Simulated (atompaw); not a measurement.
# Pseudopotential generation for thulium: PAW (atompaw), LDA (PW92)

Task: generate the file, and judge it by its logarithmic derivatives, its ghosts and its cutoff.

The numbers are computed with atompaw 4.2.0.5 (LDA (PW92), scalar-relativistic, spin-unpolarised reference atom).

## Step 1: Starting point

Typed settings, in words:

```json
{
  "element": "thulium (Tm, Z = 69)",
  "type": "PAW",
  "frozen core": "[Kr] 4d10",
  "valence charge": "23",
  "reference configuration": "4f13 5s2 5p6 5d1 6s1 6p0",
  "partial waves": "5s (bound): rc 2.10 bohr; 6s (bound): rc 3.00 bohr; 5p (bound): rc 2.25 bohr; 6p (bound, empty): rc 3.00 bohr; 5d (bound): rc 3.00 bohr; 5d channel at 0.6 Ry: rc 3.00 bohr; 4f (bound): rc 1.00 bohr; 4f channel at 3.2 Ry: rc 1.00 bohr",
  "local potential": "bessel scheme, radius 2.30 bohr",
  "core correction": "smooth core density matched at 2.50 bohr",
  "augmentation charge": "gaussian compensation charge, radius 2.25 bohr; PAW radius 3.00 bohr; waves and projectors: custom polynom vanderbiltortho"
}
```

An earlier all-electron run gives the scale for the radii.

All-electron outer shells of the reference configuration (LDA (PW92), scalar-relativistic, ld1.x):

```csv
shell,level (eV),outermost node (bohr),outermost maximum (bohr)
4p,-325.26,0.26,0.49
4d,-171.03,0.24,0.50
5s,-53.03,0.59,1.10
5p,-26.59,0.64,1.26
6s,-4.00,1.49,3.29
4f,-2.87,–,0.49
6p,-1.28,1.85,4.85
5d,-0.86,0.72,2.21
```

## Step 2: The generation run

Tm.input reads:

```
Tm 69
LDA-PW scalarrelativistic loggrid 2001 logderivrange -6 5 276
6 6 5 4 0 0
6 0 1
6 1 0
5 2 1
4 3 13
0 0 0
c
c
c
c
v
v
c
c
c
v
v
c
c
v
v
3
3.00 2.25 2.30 2.50
n
n
y
0.6
n
y
3.2
n
custom polynom vanderbiltortho gaussian
bessel
2.10
3.00
2.25
3.00
3.00
3.00
1.00
1.00
PWSCFOUT
UPFDX 0.0125d0 UPFXMIN -7.d0 UPFZMESH 69.d0
END
```

The run is started by

```bash
atompaw < Tm.input > Tm.log
```

Output in the file Tm (summary file):

```text
 Completed calculations for Tm (AE)

 Exchange-correlation type: LDA, Perdew-Wang correlation

 Radial integration grid is logarithmic 
 r0 =   9.8597753E-05 h =   6.8032450E-03   n =      2001 rmax =   8.0000000E+01

 Scalar relativistic calculation

 AEatom converged in 122 iterations
   nz     =  69.00
   delta  =       3.256927820567E-14

 All Electron Orbital energies:         
  n  l      occupancy      energy
  1  0      2.0000000E+00 -4.3539677E+03
  2  0      2.0000000E+00 -7.3463766E+02
  3  0      2.0000000E+00 -1.6504344E+02
  4  0      2.0000000E+00 -3.2443061E+01
  5  0      2.0000000E+00 -3.8979248E+00
  6  0      1.0000000E+00 -2.9426252E-01
  2  1      6.0000000E+00 -6.4887702E+02
  3  1      6.0000000E+00 -1.3907808E+02
  4  1      6.0000000E+00 -2.3906379E+01
  5  1      6.0000000E+00 -1.9543748E+00
  6  1      0.0000000E+00 -9.3814087E-02
  3  2      1.0000000E+01 -1.0696617E+02
  4  2      1.0000000E+01 -1.2571049E+01
  5  2      1.0000000E+00 -6.3276473E-02
  4  3      1.3000000E+01 -2.1161819E-01

 Total energy
   Total                    :   -27117.82439094322763

 ---
 Completed calculations for Tm (SC)

 Exchange-correlation type: LDA, Perdew-Wang correlation

 Radial integration grid is logarithmic 
 r0 =   9.8597753E-05 h =   6.8032450E-03   n =      2001 rmax =   8.0000000E+01

 Scalar relativistic calculation

 SCatom converged in   6 iterations
   nz     =  69.00
   delta  =       1.187033451834E-15

 Valence Electron Orbital energies:         
  n  l      occupancy      energy
   5  0      2.0000000E+00 -3.8979248E+00
   6  0      1.0000000E+00 -2.9426252E-01
   5  1      6.0000000E+00 -1.9543748E+00
   6  1      0.0000000E+00 -9.3814091E-02
   5  2      1.0000000E+00 -6.3276473E-02
   4  3      1.3000000E+01 -2.1161818E-01

 Total energy
   Total                    :   -27117.82439090658227
   Valence                  :     -929.58113256289914

 PAW parameters: 
       lmax =            3
         rc =    3.0126830550679071     
        irc =         1519
   rc_shape =    2.2638885877367869     
    rc_vloc =    2.3105707306773700     
    rc_core =    2.5071254268842398     
   Vloc: truncated form - Vps(r)=A.sin(qr)/r for r<rc
   Projector type: polynomial pseudization + Vanderbilt ortho.
   Gaussian compensation charge shape with gausstol =   1.0000E-04

 Number of basis functions     8
 No.   n  nodes  l      Energy         Cp coeff         Occ
  1    5    4    0   -0.3897925E+01 -0.3650431E+00  0.2000000E+01
  2    6    5    0   -0.2942625E+00  0.9214117E+01  0.1000000E+01
  3    5    3    1   -0.1954375E+01 -0.3935067E+00  0.6000000E+01
  4    6    4    1   -0.9381409E-01  0.5481736E+02  0.0000000E+00
  5    5    2    2   -0.6327647E-01  0.1181556E+04  0.1000000E+01
  6  999    3    2    0.6000000E+00  0.1472440E+01  0.0000000E+00
  7    4    0    3   -0.2116182E+00 -0.1980436E+00  0.1300000E+02
  8  999    1    3    0.3200000E+01 -0.1700060E-01  0.0000000E+00

 Eigenvalues of overlap operator (in the basis of projectors):
    1        9.72207140E-03
    2        1.50978107E-01
    3        4.30740683E-01
    4        8.31739274E-01
    5        4.75651621E+00
    6        2.71791008E+01
    7        4.90475831E+02
    8        1.00710386E+03

 Orbital leakage outside PAW augmentation regions
   orb  is_core?  %out_of_sphere
   1 0    T           0.00
   2 0    T           0.00
   3 0    T           0.00
   4 0    T           0.00
   5 0    F           0.14
   6 0    F          73.21
   2 1    T           0.00
   3 1    T          -0.00
   4 1    T           0.00
   5 1    F           1.37
   6 1    F          94.04
   3 2    T          -0.00
   4 2    T           0.00
   5 2    F          58.46
   4 3    F           0.74

 Summary of PAW energies
   Total valence energy     :   -929.58109059700519
   Smooth energy            :    261.12867375329029
   One center               :  -1190.70976435029547
   Smooth kinetic           :    173.17293250926829
   Vloc energy              :     75.53448040071355
   Smooth exch-corr         :    -22.28777171887636
   One-center xc            :   -531.13360964846834
```

It took 64 s on 1 thread of AMD EPYC 7R13, shared host.

Partial waves on a coarse radial grid (AE all-electron, PS pseudo):

| r (bohr) | 5d AE | 5d PS |
| --- | --- | --- |
| 0.115 | 0.1148 | 0.0003 |
| 0.231 | 0.0033 | 0.0020 |
| 0.346 | -0.1449 | 0.0066 |
| 0.462 | -0.1756 | 0.0154 |
| 0.577 | -0.1175 | 0.0290 |
| 0.692 | -0.0224 | 0.0482 |
| 0.808 | 0.0791 | 0.0732 |
| 0.923 | 0.1708 | 0.1034 |
| 1.038 | 0.2484 | 0.1383 |
| 1.154 | 0.3120 | 0.1773 |
| 1.269 | 0.3616 | 0.2183 |
| 1.385 | 0.4002 | 0.2607 |
| 1.500 | 0.4291 | 0.3021 |
| 1.615 | 0.4504 | 0.3413 |
| 1.731 | 0.4658 | 0.3773 |
| 1.846 | 0.4762 | 0.4082 |
| 1.962 | 0.4828 | 0.4339 |
| 2.077 | 0.4862 | 0.4534 |
| 2.192 | 0.4874 | 0.4671 |
| 2.308 | 0.4866 | 0.4754 |
| 2.423 | 0.4843 | 0.4789 |
| 2.538 | 0.4809 | 0.4788 |
| 2.654 | 0.4765 | 0.4759 |
| 2.769 | 0.4715 | 0.4714 |
| 2.885 | 0.4660 | 0.4660 |
| 3.000 | 0.4600 | 0.4600 |

## Step 3: Scattering by logarithmic derivatives

Taken from the files of the generation run. The phase is arctan(r·u′/u) with u = r·R, unwrapped, with energies in Ry. A pole is an energy at which the radial function vanishes at the test radius. The pseudo phase is shifted by a multiple of π to meet the all-electron one at the reference energy. Levels narrower than the energy grid can be missing from the poles. The last column is the largest difference on the grid between −1 and +1 Ry.

| channel | radius (bohr) | reference (Ry) | poles AE | poles PS | window around the reference with phases within 0.05 rad (Ry) | largest difference near zero (rad) |
| --- | --- | --- | --- | --- | --- | --- |
| s | 3.01 | -0.29 | -3.88, 1.86 | -3.88, 1.78 | below 3.3 | 0.005 |
| p | 3.01 | -0.09 | -1.86, 3.15 | -1.86, 3.19 | the whole range | 0.003 |
| d | 3.01 | -0.06 | 0.66 | 0.66 | the whole range | 0.000 |
| f | 3.01 | -0.21 | -0.19, 3.37 | -0.19, 3.37 | the whole range | 0.003 |

Phases (rad) along the scan:

| E (Ry) | s AE | s PS | p AE | p PS |
| --- | --- | --- | --- | --- |
| -6.00 | 1.424 | 1.424 | 1.428 | 1.428 |
| -5.52 | 1.416 | 1.415 | 1.421 | 1.421 |
| -5.04 | 1.406 | 1.405 | 1.413 | 1.413 |
| -4.56 | 1.392 | 1.391 | 1.403 | 1.403 |
| -4.08 | 1.349 | 1.349 | 1.390 | 1.390 |
| -3.60 | -1.744 | -1.744 | 1.374 | 1.374 |
| -3.12 | -1.775 | -1.776 | 1.351 | 1.351 |
| -2.64 | -1.803 | -1.803 | 1.307 | 1.307 |
| -2.16 | -1.839 | -1.839 | 1.065 | 1.065 |
| -1.68 | -1.893 | -1.894 | -1.707 | -1.707 |
| -1.20 | -1.989 | -1.990 | -1.812 | -1.812 |
| -0.72 | -2.206 | -2.207 | -1.893 | -1.893 |
| -0.24 | -2.939 | -2.939 | -2.020 | -2.020 |
| 0.24 | -4.097 | -4.100 | -2.314 | -2.314 |
| 0.72 | -4.472 | -4.476 | -3.231 | -3.229 |
| 1.20 | -4.613 | -4.619 | -4.163 | -4.161 |
| 1.68 | -4.691 | -4.699 | -4.462 | -4.460 |
| 2.16 | -4.745 | -4.758 | -4.588 | -4.586 |
| 2.64 | -4.793 | -4.814 | -4.660 | -4.657 |
| 3.12 | -4.843 | -4.881 | -4.709 | -4.706 |
| 3.60 | -4.908 | -4.992 | -4.750 | -4.746 |
| 4.08 | -5.013 | -5.279 | -4.790 | -4.783 |
| 4.56 | -5.254 | -6.539 | -4.833 | -4.823 |

## Step 4: Plane-wave convergence, by spherical Bessel functions

This step uses the generator's waves and projectors in a separate script. Basis: spherical Bessel functions vanishing at 20 bohr, q² up to the cutoff; potential fixed at the reference.

All-electron valence levels (Ry): 5s -3.8979, 6s -0.2943, 5p -1.9544, 6p -0.0938, 5d -0.0633, 4f -0.2116. The lowest levels of each channel (Ry) by cutoff; the last column sums, over occupied levels, occupation times the distance from the level at 400 Ry. A positive value at high cutoff is not a bound level.

| cutoff (Ry) | s #1 | s #2 | p #1 | p #2 | d #1 | f #1 | Σ f·Δε (mRy) |
| --- | --- | --- | --- | --- | --- | --- | --- |
| 8 | -3.8653 | -0.2942 | -1.8173 | -0.0937 | -0.0617 | 0.0804 | 4684.4 |
| 15 | -3.8971 | -0.2943 | -1.9533 | -0.0937 | -0.0631 | 0.0804 | 3803.3 |
| 25 | -3.8978 | -0.2943 | -1.9542 | -0.0937 | -0.0632 | 0.0804 | 3796.0 |
| 40 | -3.8979 | -0.2943 | -1.9543 | -0.0937 | -0.0632 | 0.0804 | 3794.9 |
| 55 | -3.8979 | -0.2943 | -1.9544 | -0.0937 | -0.0632 | 0.0804 | 3794.6 |
| 90 | -3.8979 | -0.2943 | -1.9544 | -0.0937 | -0.0632 | -0.0868 | 1620.8 |
| 120 | -3.8979 | -0.2943 | -1.9544 | -0.0937 | -0.0632 | -0.2004 | 144.7 |
| 180 | -3.8979 | -0.2943 | -1.9544 | -0.0937 | -0.0632 | -0.2079 | 47.1 |
| 230 | -3.8979 | -0.2943 | -1.9544 | -0.0937 | -0.0632 | -0.2109 | 8.8 |
| 260 | -3.8979 | -0.2943 | -1.9544 | -0.0937 | -0.0632 | -0.2110 | 7.3 |
| 400 | -3.8979 | -0.2943 | -1.9544 | -0.0937 | -0.0632 | -0.2115 | 0.0 |

The sum stays within 10 mRy from 230 Ry and within 1 mRy only somewhere over 300 Ry. The sum leaves out empty levels, which can need more. Ghost test: no level below the all-electron spectrum of its channel (s, p, d, f tested).

## Step 5: Outcome

```
                                                quantity                                              value
               cutoffs for 10 and 1 mRy, occupied levels                             230 Ry and over 300 Ry
                                            bound ghosts                                         none found
largest phase difference near zero energy, channels read                                          0.005 rad
         lowest eigenvalue of the overlap (Bessel basis)                                          0.509 (s)
        share of valence orbitals outside the PAW sphere  5s 0 %, 6s 73 %, 5p 1 %, 6p 94 %, 5d 58 %, 4f 1 %
                                                UPF file                                            written
```

What this shows: The potential is very hard: the looser tolerance needs 230 Ry. The tighter tolerance needs over 300 Ry, and converged work needs a cutoff nearer that. The slowest occupied level is 4f: taken alone it needs 230 Ry to come within 1 mRy, against 21 Ry for 5p. The Bessel-basis test finds no level below the valence levels. Near zero energy the phases of the channels with partial waves agree within 0.005 rad. These are tests on the free atom; a crystal test is still owed.
